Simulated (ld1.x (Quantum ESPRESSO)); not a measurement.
# Ba: generating and testing a TM potential

Aim: build the potential from the settings below, then test how well it stands in for the atom: other configurations, scattering, ghost states and the plane-wave cutoff that it needs.

Method: ld1.x (Quantum ESPRESSO) 7.5, PBEsol, scalar-relativistic.

**1. The atom and the settings**

The settings as typed:

```
element                 : barium (Ba, Z = 56)
type                    : norm-conserving Troullier–Martins (Kleinman–Bylander form)
frozen core             : [Xe]
valence charge          : 2
reference configuration : 5d0 6s2 6p0
partial waves           : 6s (bound): rc 4.15 bohr; 5d (bound, empty): rc 4.10 bohr; 6p (bound, empty): rc 3.90 bohr
local potential         : the p channel
core correction         : not asked for
```

The outer shells as boxes (Hund's rule for the drawing; the calculation is spin-unpolarised):

```
[Xe] core
5d [  ][  ][  ][  ][  ]
6s [↑↓]
6p [  ][  ][  ]
```

An earlier all-electron run gives the scale for the radii.

All-electron outer shells of the reference configuration (PBEsol, scalar-relativistic, ld1.x):

```csv
shell,level (eV),outermost node (bohr),outermost maximum (bohr)
5s,-33.70,0.80,1.47
5p,-18.74,0.86,1.67
6s,-3.25,1.97,4.16
5d,-2.03,1.00,2.49
6p,-1.23,2.36,5.40
```

**2. The generation run**

Contents of Ba.in:

```
 &input
   title='Ba', zed=56., rel=1, dft='PBESOL', iswitch=3,
   config='[Xe] 5d0 6s2 6p0',
   nld=3, rlderiv=4.50, eminld=-2.0, emaxld=5.0, deld=0.02
 /
 &inputp
   pseudotype=2, tm=.true., lloc=1,
   nlcc=.false.,
   file_pseudopw='Ba.UPF', file_wfcaegen='ae.wfc', file_wfcncgen='nc.wfc', file_beta='beta', file_chi='chi'
 /
3
6S  1  0   2.00   0.00  4.15  4.15  0.0
5D  3  2   0.00   0.00  4.10  4.10  0.0
6P  2  1   0.00   0.00  3.90  3.90  0.0
 &test
   configts(1)='5d0 6s2 6p0'
 /
```

Launch:

```console
ld1.x < Ba.in > Ba.out
```

The output, Ba.out (without the banner and most projector matrices):

```text
     Program LD1 v.7.5
     --------------------------- All-electron run ----------------------------

     Ba
     scalar relativistic calculation

     atomic number is 56.00
     dft =PBESOL   lsd =0 sic =0 latt =0  beta=0.20 tr2=1.0E-14
     Exchange-correlation= PBESOL
                           (   1   4  10   8   0   0   0)
     mesh =1251 r(mesh) =  99.44933 a.u. xmin = -7.00 dx = 0.01250
     1 Ry =  13.60569312 eV, c = 137.03599908

     n l     nl                  e(Ry)          e(Ha)          e(eV)
     1 0     1S 1( 2.00)     -2737.2946     -1368.6473    -37242.7898
     2 0     2S 1( 2.00)      -432.6795      -216.3397     -5886.9044
     2 1     2P 1( 6.00)      -388.0417      -194.0208     -5279.5762
     3 0     3S 1( 2.00)       -91.3165       -45.6583     -1242.4245
     3 1     3P 1( 6.00)       -77.0084       -38.5042     -1047.7523
     4 0     4S 1( 2.00)       -17.9031        -8.9516      -243.5845
     4 1     4P 1( 6.00)       -13.2869        -6.6435      -180.7778
     3 2     3D 1(10.00)       -56.2159       -28.1079      -764.8561
     5 0     5S 1( 2.00)        -2.4771        -1.2386       -33.7033
     5 1     5P 1( 6.00)        -1.3775        -0.6887       -18.7413
     4 2     4D 1(10.00)        -6.5862        -3.2931       -89.6093
     5 2     5D 1( 0.00)        -0.1491        -0.0745        -2.0282
     6 0     6S 1( 2.00)        -0.2386        -0.1193        -3.2466
     6 1     6P 1( 0.00)        -0.0904        -0.0452        -1.2294

     final scf error:  1.0E-14 reached in  25 iterations

     Etot =  -16264.727133 Ry,   -8132.363567 Ha, -221292.886106 eV

     Ekin =   17169.493435 Ry,    8584.746717 Ha,  233602.858751 eV
     Encl =  -39362.846359 Ry,  -19681.423179 Ha, -535558.808002 eV
     Eh   =    6317.105718 Ry,    3158.552859 Ha,   85948.601827 eV
     Exc  =    -388.479928 Ry,    -194.239964 Ha,   -5285.538681 eV

     normalization and overlap integrals

     s(1S/1S) =  1.000000  <r> =   0.0256  <r2> =    0.0009  r(max) =   0.0164
     s(2S/2S) =  1.000000  <r> =   0.1098  <r2> =    0.0142  r(max) =   0.0930
     s(2P/2P) =  1.000000  <r> =   0.0962  <r2> =    0.0113  r(max) =   0.0742
     s(3S/3S) =  1.000000  <r> =   0.2921  <r2> =    0.0975  r(max) =   0.2657
     s(3P/3P) =  1.000000  <r> =   0.2901  <r2> =    0.0975  r(max) =   0.2591
     s(4S/4S) =  1.000000  <r> =   0.6741  <r2> =    0.5127  r(max) =   0.6217
     s(4P/4P) =  1.000000  <r> =   0.7158  <r2> =    0.5827  r(max) =   0.6535
     s(3D/3D) =  1.000000  <r> =   0.2667  <r2> =    0.0839  r(max) =   0.2148
     s(5S/5S) =  1.000000  <r> =   1.6374  <r2> =    3.0154  r(max) =   1.4728
     s(5P/5P) =  1.000000  <r> =   1.9200  <r2> =    4.1879  r(max) =   1.6689
     s(4D/4D) =  1.000000  <r> =   0.8007  <r2> =    0.7451  r(max) =   0.6957
     s(5D/5D) =  1.000000  <r> =   3.5499  <r2> =   15.4255  r(max) =   2.4897
     s(6S/6S) =  1.000000  <r> =   4.7654  <r2> =   25.6518  r(max) =   4.1564
     s(6P/6P) =  1.000000  <r> =   6.3770  <r2> =   46.3946  r(max) =   5.4040

     ------------------------ End of All-electron run ------------------------

     --------------------- Generating NC pseudopotential ---------------------

      Generating local pot.: lloc=1, matching radius rcloc =   3.9000

      Wfc   6S  rcut= 4.156  Using Troullier-Martins method

      Wfc   5D  rcut= 4.054  Using Troullier-Martins method

     ------------------- End of pseudopotential generation -------------------

     [... the all-electron block is printed once more ...]


     Computing logarithmic derivative in   4.50829
     Message from routine run_pseudo:
     Warning: convergence not achieved
     Computing logarithmic derivative in   4.50829
     Computing the partial wave expansion
     R is outside the sphere for l=    0 j= 0.00
       no projector for channel:   1
     R is outside the sphere for l=    2 j= 0.00

     ---------------------- Testing the pseudopotential ----------------------

     Ba
     scalar relativistic calculation

     atomic number is 56.00   valence charge is  2.00
     dft =PBESOL   lsd =0 sic =0 latt =0  beta=0.20 tr2=1.0E-14
     mesh =1251 r(mesh) =  99.44933 xmin = -7.00 dx = 0.01250

     n l     nl             e AE (Ry)        e PS (Ry)    De AE-PS (Ry)
     3 2     5D   1( 0.00)       -0.14907       -0.14907        0.00000
     1 0     6S   1( 2.00)       -0.23862       -0.23862        0.00000
     2 1     6P   1( 0.00)       -0.09036       -0.09036        0.00000

     eps = 1.1E-11  iter =201

     Etot =  -16264.727133 Ry,   -8132.363567 Ha, -221292.886106 eV
     Etotps =    -1.101628 Ry,      -0.550814 Ha,     -14.988411 eV

     Ekin =       0.249949 Ry,       0.124974 Ha,       3.400725 eV
     Encl =      -1.457584 Ry,      -0.728792 Ha,     -19.831445 eV
     Ehrt =       0.754628 Ry,       0.377314 Ha,      10.267242 eV
     Ecxc =      -0.438838 Ry,      -0.219419 Ha,      -5.970689 eV
     Epseu=      -0.209783 Ry,      -0.104892 Ha,      -2.854243 eV

     ---------------------- End of pseudopotential test ----------------------
```

Run time: 3.7 s. Hardware: 1 thread of Neoverse-V1, shared host. (Generation and the later configuration tests together.)

All-electron and pseudo partial waves u(r) = r·R(r), from the program's wave files:

| r (bohr) | 5d AE | 5d PS | 6s AE | 6s PS |
| --- | --- | --- | --- | --- |
| 0.208 | 0.1319 | 0.0019 | -0.1017 | 0.0098 |
| 0.415 | -0.1342 | 0.0143 | 0.1003 | 0.0201 |
| 0.622 | -0.2327 | 0.0451 | 0.1211 | 0.0317 |
| 0.830 | -0.1336 | 0.0980 | -0.0453 | 0.0451 |
| 1.038 | 0.0329 | 0.1707 | -0.1888 | 0.0611 |
| 1.245 | 0.1940 | 0.2555 | -0.2437 | 0.0803 |
| 1.453 | 0.3260 | 0.3431 | -0.2209 | 0.1039 |
| 1.660 | 0.4227 | 0.4223 | -0.1479 | 0.1323 |
| 1.868 | 0.4885 | 0.4860 | -0.0495 | 0.1662 |
| 2.075 | 0.5282 | 0.5294 | 0.0551 | 0.2055 |
| 2.282 | 0.5482 | 0.5532 | 0.1550 | 0.2494 |
| 2.490 | 0.5537 | 0.5602 | 0.2445 | 0.2969 |
| 2.698 | 0.5489 | 0.5547 | 0.3203 | 0.3453 |
| 2.905 | 0.5374 | 0.5413 | 0.3819 | 0.3915 |
| 3.113 | 0.5215 | 0.5236 | 0.4305 | 0.4331 |
| 3.320 | 0.5032 | 0.5040 | 0.4672 | 0.4674 |
| 3.528 | 0.4834 | 0.4837 | 0.4936 | 0.4934 |
| 3.735 | 0.4631 | 0.4631 | 0.5108 | 0.5107 |
| 3.943 | 0.4423 | 0.4423 | 0.5202 | 0.5202 |
| 4.150 | 0.4214 | 0.4214 | 0.5228 | 0.5228 |
| 4.358 | 0.4005 | 0.4005 | 0.5196 | 0.5196 |
| 4.565 | 0.3798 | 0.3798 | 0.5115 | 0.5115 |
| 4.773 | 0.3593 | 0.3593 | 0.4995 | 0.4995 |
| 4.980 | 0.3393 | 0.3393 | 0.4842 | 0.4842 |
| 5.188 | 0.3196 | 0.3196 | 0.4663 | 0.4663 |
| 5.395 | 0.3005 | 0.3005 | 0.4466 | 0.4466 |

(Part 1 of 2 ends here.)
